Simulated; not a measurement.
# MoRu2: what a guessed cell relaxes into, part 3 of 3

Where does this trial cell of MoRu2 go when cell and atoms are let free?

DFT PBE, scalar-relativistic, plane waves, PAW. Earlier steps stand in the parts before.

## (5) Final relaxation

The end of the coarse run is made exact in the group found at a tolerance of 0.06 Å and reduced to its primitive cell.

input.yaml reads:

```yaml
crystal:
  lattice:
    - [2.7460134293, 0.0, 0.0]
    - [-1.3730067146, 2.3781173889, 0.0]
    - [0.0, 0.0, 13.2491612978]
  atoms:
    - { symbol: Mo, position: [0.3333333333, 0.6666666667, 0.6700836899] }
    - { symbol: Mo, position: [0.3333333333, 0.6666666667, 0.3299163101] }
    - { symbol: Ru, position: [0.3333333333, 0.6666666667, 0.0] }
    - { symbol: Ru, position: [0.6666666667, 0.3333333333, 0.8366240732] }
    - { symbol: Ru, position: [0.6666666667, 0.3333333333, 0.1633759268] }
    - { symbol: Ru, position: [0.6666666667, 0.3333333333, 0.5] }
basis:
  ecutwfc: 420
kpoints:
  mp_grid: { grid: [18, 18, 4] }
hamiltonian:
  xc: pbe
scf:
  occupations: { method: gaussian, width: 0.1 }
output:
  forces: true
  stress: true
  eigenvalues: true
relax:
  adjacent_minimum: "off"
  f_tol: 0.01
  max_steps: 80
  cell: { stress_tol: 0.05 }
```

Started as:

```sh
> dft run input.yaml --threads 1 --pin off --max-ram 2560MiB --backend cpu --events-out ev --progress --plain --runs-dir out
```

The log of the run:

```text
Warning: RAYON_NUM_THREADS=1 ignored (pool sized by the plan → 1); use --threads N
Engine: dft, x86_64-unknown-linux-gnu
Pseudopotentials: kind: paw
Pseudopotential: Mo, paw, valence charge 14, recommended cutoff 420 eV (normal), Mo.paw
Pseudopotential: Ru, paw, valence charge 16, recommended cutoff 420 eV (normal), Ru.paw
Functional definition: PBE
  parameter kappa = 0.804
  parameter beta = 0.06672455060314922
  exchange = pbe_x(kappa = kappa, mu = beta*pi^2/3)
  correlation = pbe_c(beta = beta)
Crystal: 6 atoms, lattice volume = 86.522 Å³
Basis set: ecut = 420 eV, 1695 PW (Γ), exchange–correlation on 40×40×180 points (8 copies of the dense FFT grid, shifted against one another)
Bands: 56, of which v1, the nominal top of the filled ones, is band 46 counted from 1 (45 counted from 0)
Symmetry: 12 space group operations
Space group: P-6m2 (ITA 187), of the structure as read, at distance tolerance 4.4e-5 Å
k-points: 111 of 1296 (time reversal used)
Non-local potential: Mo, projectors of the file, l = 0: 3, l = 1: 2, l = 2: 2, l = 3: 1
Non-local potential: Ru, projectors of the file, l = 0: 3, l = 1: 2, l = 2: 2, l = 3: 1
PAW form: soft (Blöchl's): semilocal exchange-correlation on the pseudo side does not see the compensation charge
PAW one-centre angular grid: Mo, 590 points (default); XC on 64 Gauss nodes
PAW one-centre angular grid: Ru, 590 points (default); XC on 64 Gauss nodes
Initial density: superposition of atomic densities (neutral atoms: chi_scale 0, normalization atom), corrected by the library's trained network
Initial wavefunctions: pseudopotential atomic-orbital guess
Functional: x = pbe(κ = 0.804, μ = 0.2195149727645171), c = pbe(β = 0.06672455060314922)
SCF iter   1: F=—  HF=-33426.491616 eV  |F-HF|=—  |Δ(HF+E_count)|=         —  Δρ=9.41e-3  dr2=1.23e-1  ethr=1.77e-3  ⟨swp⟩=4.9  Hψ=19050  notcnv=0
preconditioner: auto → Kerker (q_TF=auto, 2.756 Å⁻¹)  [metal: Δε(μ)=0.014 eV  Ē_g=4.721 eV  σ=0.100 eV  W_gap=0.08  n_scr=28 (ndim 8)  ℏωp=26.5 eV  f_vac=0.000  D(μ)=5.13/eV (n_scr^D=66)]
SCF iter   2: F=—  HF=-33426.490559 eV  |F-HF|=—  |Δ(HF+E_count)|=   1.06e-3  Δρ=5.26e-3  dr2=3.80e-2  ethr=1.34e-4  ⟨swp⟩=1.0  Hψ=7215  notcnv=0  defer=1
SCF iter   3: F=—  HF=-33426.489064 eV  |F-HF|=—  |Δ(HF+E_count)|=   1.50e-3  Δρ=7.15e-4  dr2=8.30e-4  ethr=4.13e-5  ⟨swp⟩=1.2  Hψ=6020  notcnv=0  defer=1
SCF iter   4: F=—  HF=-33426.489005 eV  |F-HF|=—  |Δ(HF+E_count)|=   5.92e-5  Δρ=1.59e-4  dr2=5.79e-5  ethr=9.02e-7  ⟨swp⟩=2.3  Hψ=10834  notcnv=0  defer=1
SCF iter   5: F=—  HF=-33426.489012 eV  |F-HF|=—  |Δ(HF+E_count)|=   6.82e-6  Δρ=4.97e-5  dr2=3.87e-6  ethr=6.30e-8  ⟨swp⟩=2.1  Hψ=8238  notcnv=0  defer=1
SCF iter   6: F=—  HF=-33426.489011 eV  |F-HF|=—  |Δ(HF+E_count)|=   4.00e-7  Δρ=1.68e-5  dr2=9.20e-7  ethr=4.21e-9  ⟨swp⟩=2.0  Hψ=8281  notcnv=0  defer=1
SCF iter   7: F=-33426.489011 eV  HF=-33426.489011 eV  |F-HF|=5.75e-8  |Δ(HF+E_count)|=   2.92e-8  Δρ=3.94e-6  dr2=6.42e-8  ethr=1.09e-10  ⟨swp⟩=6.5  Hψ=24845  notcnv=0
SCF 1 converged in 7 iterations: F = -33426.489011 eV  dr2 = 6.42e-8
relax step   1: F+E_penalty+E_count = -33426.48901102 eV  Δ(F+E_penalty+E_count) = +0.000e0 eV  max|allowed force component| = 2.442e-1 eV/Å  Δτ_max = 0.0000 Å  P = +0.259 GPa  Ω = 86.522 Å³  (7 SCF iters, dr2 threshold 1.00e-7 eV, accepted)
Crystal: 6 atoms, lattice volume = 86.767 Å³
Basis set: ecut = 420 eV, 1681 PW (Γ), exchange–correlation on 40×40×180 points (8 copies of the dense FFT grid, shifted against one another)
Initial density: handed on by an earlier stage of this run
Initial wavefunctions: those handed on with the density
iter 1 solved again at ethr=6.39e-5 eV; its pass at ethr=3.10e-3 eV (dr2=5.88e-2 eV) is discarded
SCF iter   1: F=—  HF=-33426.494735 eV  |F-HF|=—  |Δ(HF+E_count)|=         —  Δρ=3.96e-3  dr2=5.91e-2  ethr=6.39e-5  ⟨swp⟩=1.0  Hψ=24598  notcnv=0
preconditioner: auto → Kerker (q_TF=auto, 2.755 Å⁻¹)  [metal: Δε(μ)=0.016 eV  Ē_g=4.722 eV  σ=0.100 eV  W_gap=0.09  n_scr=28 (ndim 8)  ℏωp=26.4 eV  f_vac=0.000  D(μ)=5.51/eV (n_scr^D=68)]
SCF iter   2: F=—  HF=-33426.493093 eV  |F-HF|=—  |Δ(HF+E_count)|=   1.64e-3  Δρ=2.10e-3  dr2=2.00e-2  ethr=6.39e-5  ⟨swp⟩=1.0  Hψ=6216  notcnv=0
SCF iter   3: F=—  HF=-33426.492177 eV  |F-HF|=—  |Δ(HF+E_count)|=   9.15e-4  Δρ=3.06e-4  dr2=7.08e-4  ethr=2.17e-5  ⟨swp⟩=1.1  Hψ=6225  notcnv=0
SCF iter   4: F=—  HF=-33426.492117 eV  |F-HF|=—  |Δ(HF+E_count)|=   6.01e-5  Δρ=8.66e-5  dr2=1.79e-5  ethr=7.70e-7  ⟨swp⟩=1.2  Hψ=6547  notcnv=0
SCF iter   5: F=—  HF=-33426.492142 eV  |F-HF|=—  |Δ(HF+E_count)|=   2.53e-5  Δρ=3.20e-5  dr2=3.76e-6  ethr=1.95e-8  ⟨swp⟩=2.0  Hψ=11232  notcnv=0
SCF iter   6: F=-33426.492142 eV  HF=-33426.492142 eV  |F-HF|=2.79e-8  |Δ(HF+E_count)|=   1.70e-7  Δρ=8.92e-6  dr2=6.13e-8  ethr=6.52e-10  ⟨swp⟩=4.1  Hψ=21189  notcnv=0
the search or the solves at the SCF's close seem to have found levels that the self-consistency loop had missed (the run counts 2). By its estimate they hold under 1e-12 electrons; where the run keeps them, the occupations were computed again with them
SCF 2 converged in 6 iterations: F = -33426.492142 eV  dr2 = 6.13e-8
relax step   2: F+E_penalty+E_count = -33426.49214226 eV  Δ(F+E_penalty+E_count) = -3.131e-3 eV  max|allowed force component| = 1.752e-1 eV/Å  Δτ_max = 0.0206 Å  P = -0.397 GPa  Ω = 86.767 Å³  energy of the carried Pulay correction = -9.119e-5 eV  (6 SCF iters, dr2 threshold 6.00e-7 eV, accepted)
Crystal: 6 atoms, lattice volume = 86.631 Å³
iter 1 solved again at ethr=1.60e-5 eV; its pass at ethr=3.10e-3 eV (dr2=1.47e-2 eV) is discarded
SCF iter   1: F=—  HF=-33426.499154 eV  |F-HF|=—  |Δ(HF+E_count)|=         —  Δρ=1.83e-3  dr2=1.47e-2  ethr=1.60e-5  ⟨swp⟩=1.0  Hψ=23907  notcnv=0
preconditioner: auto → Kerker (q_TF=auto, 2.756 Å⁻¹)  [metal: Δε(μ)=0.012 eV  Ē_g=4.728 eV  σ=0.100 eV  W_gap=0.07  n_scr=28 (ndim 8)  ℏωp=26.5 eV  f_vac=0.000  D(μ)=5.28/eV (n_scr^D=66)]
SCF iter   2: F=—  HF=-33426.498821 eV  |F-HF|=—  |Δ(HF+E_count)|=   3.33e-4  Δρ=9.74e-4  dr2=5.08e-3  ethr=1.60e-5  ⟨swp⟩=1.0  Hψ=6216  notcnv=0
SCF iter   3: F=—  HF=-33426.498640 eV  |F-HF|=—  |Δ(HF+E_count)|=   1.81e-4  Δρ=1.39e-4  dr2=1.96e-4  ethr=5.52e-6  ⟨swp⟩=1.0  Hψ=6219  notcnv=0
SCF iter   4: F=—  HF=-33426.498646 eV  |F-HF|=—  |Δ(HF+E_count)|=   6.45e-6  Δρ=4.43e-5  dr2=4.93e-6  ethr=2.13e-7  ⟨swp⟩=1.3  Hψ=6740  notcnv=0
SCF iter   5: F=—  HF=-33426.498645 eV  |F-HF|=—  |Δ(HF+E_count)|=   7.72e-7  Δρ=1.89e-5  dr2=1.47e-6  ethr=5.36e-9  ⟨swp⟩=2.0  Hψ=10995  notcnv=0
SCF iter   6: F=-33426.498645 eV  HF=-33426.498645 eV  |F-HF|=2.69e-8  |Δ(HF+E_count)|=   6.79e-8  Δρ=4.78e-6  dr2=3.49e-8  ethr=6.52e-10  ⟨swp⟩=4.4  Hψ=18087  notcnv=0
SCF 3 converged in 6 iterations: F = -33426.498645 eV  dr2 = 3.49e-8
relax step   3: F+E_penalty+E_count = -33426.49864535 eV  Δ(F+E_penalty+E_count) = -6.503e-3 eV  max|allowed force component| = 1.411e-2 eV/Å  Δτ_max = 0.0107 Å  P = -0.057 GPa  Ω = 86.631 Å³  energy of the carried Pulay correction = -4.069e-5 eV  (6 SCF iters, dr2 threshold 6.00e-7 eV, accepted)
Crystal: 6 atoms, lattice volume = 86.609 Å³
iter 1 solved again at ethr=2.07e-8 eV; its pass at ethr=3.10e-3 eV (dr2=1.91e-5 eV) is discarded
SCF iter   1: F=—  HF=-33426.498674 eV  |F-HF|=—  |Δ(HF+E_count)|=         —  Δρ=1.18e-4  dr2=1.94e-5  ethr=2.07e-8  ⟨swp⟩=2.0  Hψ=24060  notcnv=0
preconditioner: auto → Kerker (q_TF=auto, 2.756 Å⁻¹)  [metal: Δε(μ)=0.012 eV  Ē_g=4.730 eV  σ=0.100 eV  W_gap=0.07  n_scr=28 (ndim 8)  ℏωp=26.5 eV  f_vac=0.000  D(μ)=5.28/eV (n_scr^D=66)]
SCF iter   2: F=—  HF=-33426.498683 eV  |F-HF|=—  |Δ(HF+E_count)|=   9.55e-6  Δρ=6.58e-5  dr2=6.62e-6  ethr=2.07e-8  ⟨swp⟩=1.0  Hψ=6216  notcnv=0
SCF iter   3: F=—  HF=-33426.498683 eV  |F-HF|=—  |Δ(HF+E_count)|=   7.57e-7  Δρ=1.01e-5  dr2=3.27e-7  ethr=7.19e-9  ⟨swp⟩=1.0  Hψ=6219  notcnv=0
iter 4 did not close the SCF: its close was put off for the readings that it lacked (scf_convergence_deferred on its scf_iter line)
SCF iter   4: F=-33426.498683 eV  HF=-33426.498683 eV  |F-HF|=1.69e-8  |Δ(HF+E_count)|=   5.60e-8  Δρ=3.13e-6  dr2=2.00e-8  ethr=3.56e-10  ⟨swp⟩=2.0  Hψ=7930  notcnv=0
iter 5 did not close the SCF: its close was put off for the readings that it lacked (scf_convergence_deferred on its scf_iter line)
SCF iter   5: F=-33426.498683 eV  HF=-33426.498683 eV  |F-HF|=6.11e-10  |Δ(HF+E_count)|=   2.47e-9  Δρ=6.66e-7  dr2=8.10e-10  ethr=2.17e-11  ⟨swp⟩=2.1  Hψ=10648  notcnv=0
SCF iter   6: F=-33426.498683 eV  HF=-33426.498683 eV  |F-HF|=2.91e-11  |Δ(HF+E_count)|=  4.37e-11  Δρ=2.54e-7  dr2=4.68e-11  ethr=1.00e-12  ⟨swp⟩=1.8  Hψ=15491  notcnv=0
SCF 4 converged in 6 iterations: F = -33426.498683 eV  dr2 = 4.68e-11
relax step   4: F+E_penalty+E_count = -33426.49868255 eV  Δ(F+E_penalty+E_count) = -3.720e-5 eV  max|allowed force component| = 4.533e-3 eV/Å  Δτ_max = 0.0009 Å  P = +0.014 GPa  Ω = 86.609 Å³  energy of the carried Pulay correction = -3.265e-5 eV  (6 SCF iters, dr2 threshold 2.49e-8 eV, accepted)
Initial wavefunctions: pseudopotential atomic-orbital guess (no wavefunctions were taken with the density)
iter 1 solved again at ethr=8.87e-8 eV; its pass at ethr=3.10e-3 eV (dr2=8.16e-5 eV) is discarded
SCF iter   1: F=—  HF=-33426.498682 eV  |F-HF|=—  |Δ(HF+E_count)|=         —  Δρ=5.92e-5  dr2=9.01e-8  ethr=8.87e-8  ⟨swp⟩=3.0  Hψ=36571  notcnv=0
SCF iter   2: F=—  HF=-33426.498700 eV  |F-HF|=—  |Δ(HF+E_count)|=   1.82e-5  Δρ=3.00e-5  dr2=2.12e-8  ethr=9.80e-11  ⟨swp⟩=2.4  Hψ=10778  notcnv=0
SCF iter   3: F=—  HF=-33426.498701 eV  |F-HF|=—  |Δ(HF+E_count)|=   1.36e-6  Δρ=1.61e-6  dr2=2.31e-10  ethr=2.30e-11  ⟨swp⟩=1.6  Hψ=8693  notcnv=0
iter 4 did not close the SCF: its close was put off for the readings that it lacked (scf_convergence_deferred on its scf_iter line)
SCF iter   4: F=-33426.498701 eV  HF=-33426.498701 eV  |F-HF|=2.18e-11  |Δ(HF+E_count)|=   3.25e-9  Δρ=2.62e-7  dr2=2.54e-11  ethr=1.00e-12  ⟨swp⟩=1.5  Hψ=6358  notcnv=0
iter 5 did not close the SCF: its close was put off for the readings that it lacked (scf_convergence_deferred on its scf_iter line)
SCF iter   5: F=-33426.498701 eV  HF=-33426.498701 eV  |F-HF|=7.28e-12  |Δ(HF+E_count)|=  3.64e-11  Δρ=3.52e-8  dr2=1.01e-12  ethr=1.00e-12  ⟨swp⟩=1.0  Hψ=6216  notcnv=0
iter 6 did not close the SCF: its close was put off for the readings that it lacked (scf_convergence_deferred on its scf_iter line)
SCF iter   6: F=-33426.498701 eV  HF=-33426.498701 eV  |F-HF|=0.00e0  |Δ(HF+E_count)|=    0.00e0  Δρ=6.91e-9  dr2=1.49e-13  ethr=1.00e-12  ⟨swp⟩=1.0  Hψ=6216  notcnv=0
iter 7 did not close the SCF: its close was put off for the readings that it lacked (scf_convergence_deferred on its scf_iter line)
SCF iter   7: F=-33426.498701 eV  HF=-33426.498701 eV  |F-HF|=0.00e0  |Δ(HF+E_count)|=    0.00e0  Δρ=2.23e-9  dr2=1.67e-14  ethr=1.00e-12  ⟨swp⟩=1.0  Hψ=6216  notcnv=0
SCF iter   8: F=-33426.498701 eV  HF=-33426.498701 eV  |F-HF|=7.28e-12  |Δ(HF+E_count)|=    0.00e0  Δρ=7.33e-10  dr2=5.48e-16  ethr=1.00e-12  ⟨swp⟩=2.0  Hψ=13421  notcnv=0
SCF 5 converged in 8 iterations: F = -33426.498701 eV  dr2 = 5.48e-16
relax step   5: F+E_penalty+E_count = -33426.49870121 eV  Δ(F+E_penalty+E_count) = -1.866e-5 eV  max|allowed force component| = 4.501e-3 eV/Å  Δτ_max = 0.0000 Å  P = +0.014 GPa  Ω = 86.609 Å³  stress off target by 3.50e-2 GPa  SCF on the basis re-selected at this cell (its energy is not comparable with the rows above)  (8 SCF iters)
basis re-selected at this cell: Δ(F+E_penalty+E_count) = -1.866e-5 eV, ΔP = -0.000 GPa vs the last step (what re-selecting the basis moved, of the pressure what is left beyond the Pulay correction that the steps carried, after the strain that the cell walked since its last selection, with what the two solves' SCF thresholds leave and, on support functions, any second-order correction that the steps lacked; it is no measure of the basis error at this ecutwfc). This SCF's stress stands 3.50e-2 GPa from its target on what of the cell is left free (relax.cell.stress_tol is 5.00e-2 GPa) and its largest allowed force component is 4.50e-3 eV/Å (relax.f_tol is 1.00e-2 eV/Å): within both
SCF converged after 8 iterations
Free energy (F): -33426.498701 eV
Harris-Foulkes:  -33426.498701 eV  (|F-HF|=7.28e-12)
Internal energy: -33426.472290 eV  (E = F + TS)
E sigma→0 (E₀):  -33426.485496 eV
Entropy (-TS):   -0.026411 eV (-4.402 meV/atom)
Fermi energy:    22.039269 eV
--- Per-component energies (eV) ---
  E_band       = -359.931893
  E_kinetic    = 2939.128770
  E_local      = -6979.540013  (includes V_loc(G=0)·N_el)
  E_nonlocal   = 1658.208523
  E_hartree    = 2306.091296
  E_xc         = -1129.158213
  E_vxc        = -1414.907950  (∫ρ·V_xc dr)
  E_paw        = -20245.671810  (= ΣΔE_a)
  E_vpaw       = -1175.003186  (= ΣTr[D̂ρ^β])
  E_aug_tail   = -0.000627  (compensation charges beyond the density's cutoff)
  E_ewald      = -11975.530216
  E_smearing   = -0.026411  (= −TS)
  E_closure    = -0.000000  (closes the sum)
  Σ components = -33426.498701   (vs F -33426.498701, Δ=0.00e0)
--- Forces (eV/Å), atoms counted from 1 ---
  atom   1  Mo     0.00000000     0.00000000    -0.00217211
  atom   2  Mo     0.00000000     0.00000000     0.00217211
  atom   3  Ru     0.00000000     0.00000000     0.00000000
  atom   4  Ru    -0.00000000    -0.00000000     0.00450135
  atom   5  Ru    -0.00000000    -0.00000000    -0.00450135
  atom   6  Ru     0.00000000     0.00000000     0.00000000
  max |Σ_I F_I| component: 2.54e-17 eV/Å
--- Stress (GPa, compression-positive) ---
        0.003334      -0.000000      -0.000000
        0.000000       0.003334      -0.000000
       -0.000000      -0.000000       0.035011
  P = ⅓ Tr σ = 0.0139 GPa (0.139 kbar)
--- Band table (eV; the first three rows and the last of 111) ---
  k-point 0: bands = ["-50.9313", "-50.6948", "-50.6754", "-50.4588", "-38.7214", "-38.7200", "-21.2051", "-20.7142", "-20.5598", "-20.5598", "-20.4518", "-20.4187", "-20.3374", "-20.3374", "-20.3213", "-20.3213", "-20.1287", "-20.1287", "-12.8668", "-12.8297", "-12.0831", "-12.0831", "-12.0824", "-12.0824", "14.6082", "15.6940", "15.7944", "16.3642", "16.8849", "16.9104", "19.5022", "19.5022", "19.6461", "19.6461", "19.6476", "19.9449", "20.0646", "20.0646", "20.1293", "20.1293", "20.3767", "20.8416", "20.8416", "21.0429", "21.2531", "21.2531", "21.2675", "21.3773", "21.3773", "22.5143", "22.5143", "22.6018", "22.6018", "23.3767", "23.3767", "23.5862"]
  k-point 1: bands = ["-50.9313", "-50.6948", "-50.6754", "-50.4588", "-38.7214", "-38.7200", "-21.2051", "-20.7145", "-20.5598", "-20.5598", "-20.4495", "-20.4207", "-20.3374", "-20.3374", "-20.3213", "-20.3213", "-20.1287", "-20.1287", "-12.8668", "-12.8297", "-12.0831", "-12.0831", "-12.0824", "-12.0824", "14.6704", "15.3325", "16.1584", "16.3799", "16.8559", "16.8896", "19.5050", "19.5050", "19.6487", "19.6487", "19.6524", "19.9173", "20.0636", "20.0636", "20.1110", "20.1110", "20.3452", "20.6046", "20.8832", "20.8832", "21.1402", "21.1402", "21.5408", "21.5408", "21.9416", "22.2064", "22.2064", "22.8895", "22.8895", "23.3223", "23.3223", "23.3487"]
  k-point 2: bands = ["-50.9313", "-50.6948", "-50.6754", "-50.4588", "-38.7214", "-38.7200", "-21.2050", "-20.7148", "-20.5598", "-20.5598", "-20.4468", "-20.4231", "-20.3374", "-20.3374", "-20.3213", "-20.3213", "-20.1287", "-20.1287", "-12.8667", "-12.8298", "-12.0831", "-12.0831", "-12.0824", "-12.0824", "14.7721", "15.1083", "16.3141", "16.4581", "16.8300", "16.8355", "19.5079", "19.5079", "19.6512", "19.6512", "19.7160", "19.7869", "20.0706", "20.0706", "20.0850", "20.0850", "20.3486", "20.4361", "20.9582", "20.9582", "21.0374", "21.0374", "21.7372", "21.7372", "21.9576", "21.9576", "22.6958", "22.7702", "23.1228", "23.1228", "23.1864", "23.1864"]
  k-point 110: bands = ["-50.8166", "-50.5984", "-50.5984", "-50.3619", "-38.4895", "-38.4893", "-21.0889", "-21.0349", "-21.0303", "-20.7795", "-20.7730", "-20.7135", "-20.6081", "-20.5758", "-20.5685", "-20.5660", "-20.4969", "-20.3354", "-12.9769", "-12.9719", "-12.9677", "-12.9639", "-12.6464", "-12.6344", "17.1365", "17.5776", "17.7936", "17.9075", "18.1175", "18.3429", "18.4100", "18.4751", "18.5978", "18.6101", "18.9083", "19.1583", "19.5654", "19.7265", "19.7629", "20.0824", "20.1608", "20.7621", "21.1018", "21.4853", "22.0001", "22.0652", "23.2053", "23.4548", "23.6510", "23.6822", "23.8607", "24.1046", "24.7041", "25.0054", "29.3209", "29.4835"]
--- Relaxed structure (4 steps of the walk, 4 accepted, 1 SCFs on fresh bases) ---
  F+E_penalty+E_count = -33426.49870121 eV   max|allowed force component| = 4.501e-3 eV/Å   (the final SCF, on the basis selected at the relaxed cell)
  cell:  # Å, volume = 86.6095 Å³
    - [2.7535420721533024, -2.894669267750581e-11, -9.097231975756349e-31]
    - [-1.3767710360515828, 2.384637384888477, 7.519610255385993e-20]
    - [1.4807789515064686e-32, 4.189386513654542e-19, 13.190195781736909]
  atoms:
    - { symbol: Mo, position: [0.3333333333333332, 0.6666666666666666, 0.6693282713229988] }
    - { symbol: Mo, position: [0.3333333333333332, 0.6666666666666666, 0.33067172867700156] }
    - { symbol: Ru, position: [0.3333333333333332, 0.6666666666666666, -5.455450591002508e-21] }
    - { symbol: Ru, position: [0.6666666666666667, 0.3333333333333333, 0.8377042237372604] }
    - { symbol: Ru, position: [0.6666666666666667, 0.3333333333333333, 0.1622957762627396] }
    - { symbol: Ru, position: [0.6666666666666667, 0.3333333333333333, 0.5] }
```

Wall time 7.4 min (1 thread of Intel Xeon at 2.50GHz (Skylake/Cascade Lake), shared host); peak memory 0.66 GiB.

Step by step:

```
step  E - E(step 1) (eV/cell)  largest force component (eV/Å)  pressure (GPa)  volume (Å³)
   1                   0.0000                          0.2442            0.26        86.52
   2                  -0.0031                          0.1752           -0.40        86.77
   3                  -0.0096                          0.0141           -0.06        86.63
   4                  -0.0097                          0.0045            0.01        86.61
   5                  -0.0097                          0.0045            0.01        86.61
```

Step 1 is the start. Step 5 repeats the geometry before it on a plane-wave basis chosen anew for that cell, so its energy need not be comparable with the rows above.

|  | before | after | change |
| --- | --- | --- | --- |
| a (Å) | 2.746 | 2.754 | +0.3 % |
| b (Å) | 2.746 | 2.754 | +0.3 % |
| c (Å) | 13.249 | 13.190 | -0.4 % |
| volume (Å³/atom) | 14.42 | 14.43 | +0.1 % |
| shortest distance (Å) | 2.683 | 2.666 | -0.6 % |
| space group (0.01 Å) | P-6m2 | P-6m2 | same |

Forces and stress were held to the start's 12 operations: a distortion of lower symmetry was not tested.

## (6) Outcome

What follows sums up all 3 parts. Changes of volume or cell count from the first structure of part 1.

| quantity | value |
| --- | --- |
| symmetry at the end (tolerance 0.05 Å) | space group P-6m2 (No. 187) |
| conventional cell | a = 2.754 Å, b = 2.754 Å, c = 13.190 Å, α = 90.00°, β = 90.00°, γ = 120.00° |
| volume | 14.43 Å³/atom |
| energy over the elements | +0.05 eV/atom |
| gap on the mesh | none (metal) |

The space group P-6m2 (No. 187) is kept, and the volume per atom shrinks by 3.2 % from the first guess. The formation energy is positive, so the separate elements lie lower. No finished test with a distortion of lower symmetry is shown, so the end may be a saddle point. Other magnetic orders were not searched.
